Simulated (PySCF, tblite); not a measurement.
# C₃H₇BrOSi₂: geometry, infrared bands and NMR shifts

What infrared bands and NMR shifts should C₃H₇BrOSi₂ (`CO[SiH2]C#C[SiH2]Br`) show?

The runs use tblite 0.8.0 and PySCF 2.14.0, with density-fitted response routines of our own; the level of theory stands in each step. All values are computed, except where a source is named. Atoms count from 0, in the outputs and in this text.

## (1) The molecule as given

14 atoms, charge 0, multiplicity 1; geometry from: force field or distance geometry start.

Bonds of the start (Å): C0–O1 1.43, O1–Si2 1.67, Si2–C3 1.86, C3–C4 1.21, C4–Si5 1.86, Si5–Br6 2.21, C0–H7 1.09, C0–H8 1.10, C0–H9 1.10, Si2–H10 1.49, Si2–H11 1.49, Si5–H12 1.49, Si5–H13 1.49.

## (2) Relaxing the molecule with GFN2-xTB

The job: settings as JSON, then the geometry in Å.

```
{"job": {"kind": "relax", "xc": "GFN2-xTB", "basis": "xTB"}, "charge": 0, "multiplicity": 1}
C     -2.606100    -0.584700    -0.058600
O     -2.238400     0.457500    -0.959400
Si    -1.043300     1.518300    -0.459900
C      0.601300     0.695600    -0.193400
C      1.651500     0.130700     0.005400
Si     3.268100    -0.754600     0.283900
Br     2.872000    -2.532900     1.537200
H     -1.775700    -1.262000     0.142600
H     -2.996600    -0.179100     0.885200
H     -3.421500    -1.158800    -0.524800
H     -0.917900     2.577700    -1.494800
H     -1.503100     2.161900     0.798200
H      4.231800     0.126300     1.007000
H      3.877200    -1.196600    -1.000800
```

On the command line:

```
> OMP_NUM_THREADS=1 python probes_run.py task.json out
```

The driver reads the jobs from task.json and runs them one after another.

Log:

```text
step      E/eV     max force
  0    -588.31597    1.448
  1    -588.38437    0.847
  2    -588.39456    2.400
  3    -588.43042    0.489
  4    -588.43981    0.367
  5    -588.46370    0.370
  6    -588.47417    0.409
  7    -588.48558    0.248
  8    -588.49420    0.222
  9    -588.50191    0.198
 10    -588.50606    0.157
 11    -588.50890    0.133
 12    -588.51185    0.175
 13    -588.51551    0.162
 14    -588.51914    0.161
 15    -588.52199    0.154
 16    -588.52395    0.101
 17    -588.52534    0.092
 18    -588.52649    0.080
 19    -588.52764    0.102
 20    -588.52904    0.111
 21    -588.53085    0.128
 22    -588.53287    0.122
 23    -588.53437    0.088
 24    -588.53510    0.053
 25    -588.53551    0.053
 26    -588.53584    0.051
 27    -588.53609    0.048
 28    -588.53626    0.028
 29    -588.53639    0.041
 30    -588.53654    0.050
 31    -588.53671    0.044
 32    -588.53685    0.030
 33    -588.53694    0.023
 34    -588.53700    0.019
 35    -588.53706    0.023
 36    -588.53713    0.028
 37    -588.53719    0.023
 38    -588.53723    0.019
 39    -588.53727    0.017
 40    -588.53730    0.017
 41    -588.53733    0.019
 42    -588.53736    0.011
 43    -588.53737    0.008
```

Along the way: (not every step is listed)

```
step  energy from step 0 (eV)  largest force (eV/Å)
   0                   0.0000                1.4484
   1                  -0.0684                0.8466
   2                  -0.0786                2.3995
   3                  -0.1145                0.4885
   4                  -0.1238                0.3672
   5                  -0.1477                0.3703
   6                  -0.1582                0.4093
   7                  -0.1696                0.2479
   8                  -0.1782                0.2217
  11                  -0.1929                0.1327
  14                  -0.2032                0.1606
  17                  -0.2094                0.0916
  20                  -0.2131                0.1113
  23                  -0.2184                0.0881
  26                  -0.2199                0.0505
  29                  -0.2204                0.0407
  32                  -0.2209                0.0296
  35                  -0.2211                0.0226
  38                  -0.2213                0.0193
  39                  -0.2213                0.0175
  40                  -0.2213                0.0175
  41                  -0.2214                0.0194
  42                  -0.2214                0.0106
  43                  -0.2214                0.0083
```

Close pairs (by a distance rule), those that changed most:

```
   bond  before (Å)  after (Å)  change (Å)
 O1–Si2       1.674      1.618      -0.056
Si5–H12       1.493      1.455      -0.037
Si5–H13       1.489      1.456      -0.033
Si2–H10       1.486      1.454      -0.032
  C0–O1       1.426      1.395      -0.031
 C4–Si5       1.864      1.841      -0.024
Si5–Br6       2.211      2.235      +0.023
Si2–H11       1.486      1.467      -0.019
```

The final coordinates are the input of the step that follows.

## (3) Vibrational analysis with GFN2-xTB

The job: settings as JSON, then the geometry in Å.

```
{"job": {"kind": "ir", "xc": "GFN2-xTB", "basis": "xTB"}, "charge": 0, "multiplicity": 1}
C     -2.638393    -0.617235    -0.069361
O     -2.168717     0.491334    -0.773460
Si    -1.023639     1.572989    -0.402912
C      0.634628     0.757562    -0.159128
C      1.696642     0.195928    -0.006415
Si     3.287680    -0.692343     0.252805
Br     2.801526    -2.477339     1.506119
H     -1.831509    -1.328959     0.121461
H     -3.072400    -0.316961     0.887620
H     -3.406629    -1.099540    -0.675249
H     -1.037810     2.368583    -1.619678
H     -1.294040     2.281921     0.852936
H      4.226941     0.089155     1.043704
H      3.825042    -1.225568    -0.990565
```

Log:

```text
mode    cm-1     km/mol
  1       8.5      5.58
  2      28.6      3.47
  3      67.2      0.97
  4      86.2      0.98
  5     105.2      1.54
  6     160.9     12.92
  7     187.2     11.55
  8     232.0      6.85
  9     271.3      3.73
 10     327.8     21.85
 11     392.3     27.81
 12     452.8      1.78
 13     481.9     91.11
 14     524.0    142.77
 15     578.9      0.31
 16     616.1     22.07
 17     705.3    733.95
 18     730.9     67.09
 19     747.7    197.52
 20     765.1    302.82
 21     786.7    183.87
 22     869.2    372.27
 23    1133.1      1.07
 24    1140.2     32.57
 25    1166.4    180.75
 26    1420.6      0.27
 27    1482.7      3.52
 28    1486.2      2.74
 29    2213.5    283.71
 30    2246.8      5.21
 31    2321.2    305.20
 32    2334.7    158.88
 33    2337.6    309.85
 34    2951.9     36.42
 35    2964.4     28.23
 36    2992.6     26.91
```

Which atoms move in the most intense modes:

```
cm⁻¹  km/mol                                  atoms
 705   734.0           H13 38 %, H12 37 %, H11 12 %
 748   197.5                     H11 43 %, H10 33 %
 765   302.8                     H13 41 %, H12 41 %
 787   183.9  Si2 30 %, H10 16 %, O1 14 %, H11 10 %
 869   372.3   C3 33 %, C4 32 %, Si2 16 %, Si5 16 %
2214   283.7                               H11 96 %
2321   305.2                     H13 54 %, H12 41 %
2338   309.9                               H10 79 %
```

## (4) Nuclear shieldings: PBE0/pcSseg-1

Same as in step 3 but for these lines:

```diff
@@ -1,2 +1,2 @@
-{"job": {"kind": "ir", "xc": "GFN2-xTB", "basis": "xTB"}, "charge": 0, "multiplicity": 1}
+{"job": {"kind": "nmr", "xc": "PBE0", "basis": "pcSseg-1"}, "charge": 0, "multiplicity": 1}
 C     -2.638393    -0.617235    -0.069361
```

Method: GIAO PBE0/pcSseg-1 NMR shielding, non-relativistic, gas phase.

Log:

```text
coarse grid: 58184 points
cycle   1  E = -3345.7190764912  dE = -5.322e-01  |g| = 9.757e-01  |ddm| = 3.631e+00
cycle   2  E = -3345.5978554753  dE =  1.212e-01  |g| = 1.118e+00  |ddm| = 1.601e+00
cycle   3  E = -3345.8151780678  dE = -2.173e-01  |g| = 2.840e-01  |ddm| = 1.180e+00
cycle   4  E = -3345.8277807858  dE = -1.260e-02  |g| = 6.650e-02  |ddm| = 2.121e-01
cycle   5  E = -3345.8283831799  dE = -6.024e-04  |g| = 4.063e-02  |ddm| = 8.253e-02
cycle   6  E = -3345.8287686585  dE = -3.855e-04  |g| = 1.229e-02  |ddm| = 3.300e-02
cycle   7  E = -3345.8288082204  dE = -3.956e-05  |g| = 1.617e-03  |ddm| = 1.174e-02
cycle   8  E = -3345.8288087861  dE = -5.657e-07  |g| = 2.826e-04  |ddm| = 2.006e-03
final grid: 119368 points
cycle   9  E = -3345.8287856379  dE = -4.011e-08  |g| = 2.461e-04  |ddm| = 1.893e-03
cycle  10  E = -3345.8287856402  dE = -2.233e-09  |g| = 2.249e-04  |ddm| = 4.930e-04
cycle  11  E = -3345.8287856489  dE = -8.730e-09  |g| = 2.931e-05  |ddm| = 2.197e-04
cycle  12  E = -3345.8287856491  dE = -1.578e-10  |g| = 1.169e-05  |ddm| = 2.892e-05
converged SCF energy = -3345.8287856491

GIAO shielding tensors (ppm)
atom      isotropic    diamagn.    paramagn.     s11        s22        s33       span
  0 C      133.434     245.509    -112.075    107.072    108.900    184.331     77.259
  1 O      333.099     395.125     -62.026    275.162    343.403    380.732    105.570
  2 Si     400.894     881.403    -480.509    349.276    382.991    470.415    121.140
  3 C       64.342     266.642    -202.301    -35.044    -23.996    252.064    287.108
  4 C       74.674     265.036    -190.362    -29.550     -7.616    261.187    290.737
  5 Si     396.363     879.472    -483.109    377.923    379.602    431.563     53.640
  6 Br    2719.564    3126.315    -406.751   2505.723   2763.357   2889.611    383.888
  7 H       27.747      32.212      -4.465     22.916     27.393     32.932     10.017
  8 H       28.036      29.272      -1.236     24.590     25.516     34.003      9.413
  9 H       27.680      27.955      -0.275     23.474     25.598     33.968     10.494
 10 H       26.853      29.127      -2.274     22.991     25.376     32.192      9.201
 11 H       26.678      29.532      -2.854     23.078     25.561     31.395      8.317
 12 H       26.309      26.706      -0.397     21.804     24.577     32.545     10.742
 13 H       26.281      27.327      -1.046     21.774     24.551     32.517     10.743
```

It took 31 s on 1 thread of Arm Neoverse V2, shared host; peak memory 0.81 GiB.

The references, computed at this level on geometries of the same kind, shield at (ppm): 1H TMS 31.72, 13C TMS 186.9, 29Si TMS 349.2, 17O H2O 336.1, 79Br HBr 2622. Their shielding less the atom's gives the shift. The references are single molecules in the gas phase, so shifts against H2O, NH3, PH3, H3PO4 or CFCl3 are not on the usual liquid scales and can be off by tens of ppm. Atoms listed in one row are averaged.

```
     atoms                              environment  σ (ppm)  δ (ppm)  δ scaled to CDCl3
        C3                            alkyne carbon     64.3    122.6              117.7
        C4                            alkyne carbon     74.7    112.3              107.6
        C0                methyl carbon bonded to O    133.4     53.5               50.3
  H12, H13    hydrogen on a silicon bonded to C, Br    26.29     5.42                  –
  H10, H11     hydrogen on a silicon bonded to C, O    26.77     4.95                  –
H7, H8, H9  hydrogen on a methyl carbon bonded to O    27.82     3.90               3.78
        O1                   oxygen bonded to C, Si    333.1      3.0                  –
       Si5             silicon bonded to C, Br, 2 H    396.4    -47.2                  –
       Si2              silicon bonded to C, O, 2 H    400.9    -51.7                  –
       Br6                     bromine bonded to Si     2720      -98                  –
```

The scaled column applies a straight-line fit of computed shieldings to shifts measured in CDCl3, with any fitted terms for Cl, Br or S neighbours (root-mean-square error 0.16 ppm for H, 1.9 ppm for C).

The run also stored atomic charges by several schemes (e):

```
atoms  Mulliken    IAO  Hirshfeld  ESP fit
   C0     -0.01  -0.20      -0.03    -0.05
   O1     -0.63  -0.63      -0.22    -0.40
  Si2      0.87   1.03       0.42     0.66
   C3     -0.28  -0.31      -0.13    -0.28
   C4     -0.31  -0.33      -0.15    -0.03
  Si5      0.75   0.76       0.36     0.17
  Br6     -0.37  -0.26      -0.12    -0.15
```

Mayer bond orders: C0–O1 0.88, O1–Si2 1.03, Si2–C3 0.89, C3–C4 2.49, C4–Si5 0.97, Si5–Br6 0.93.

## (5) Summary of results

| quantity | value |
| --- | --- |
| strongest single infrared mode (GFN2-xTB) | 705 cm⁻¹, 734 km/mol |
| zero-point energy (GFN2-xTB) | 53.3 kcal/mol |
| 13C shifts against TMS (PBE0/pcSseg-1) | 122.6, 112.3, 53.5 ppm |
| 1H shifts against TMS (PBE0/pcSseg-1, means over atoms taken as alike) | 5.42, 4.95, 3.90 ppm |
| 17O shifts against H2O (PBE0/pcSseg-1) | 3.0 ppm |
| 29Si shifts against TMS (PBE0/pcSseg-1) | -47.2, -51.7 ppm |
| 79Br shifts against HBr (PBE0/pcSseg-1) | -98 ppm |

What this shows: Over 43 steps the energy fell by 0.221 eV; of the close pairs, O1–Si2 changed most, 1.674 to 1.618 Å. All 36 modes are real, so the xTB geometry is a minimum. The strongest single mode, at 705 cm⁻¹, moves mainly H13 and H12. Unscaled tight-binding wavenumbers are off by several per cent, some by more. Its intensities can rank the bands wrongly. At PBE0/pcSseg-1: Shielding is most anisotropic at Br6 (span 384 ppm, paramagnetic term -407 ppm). Spin-orbit coupling is left out, which matters for shieldings and couplings at and beside the heavy atoms.
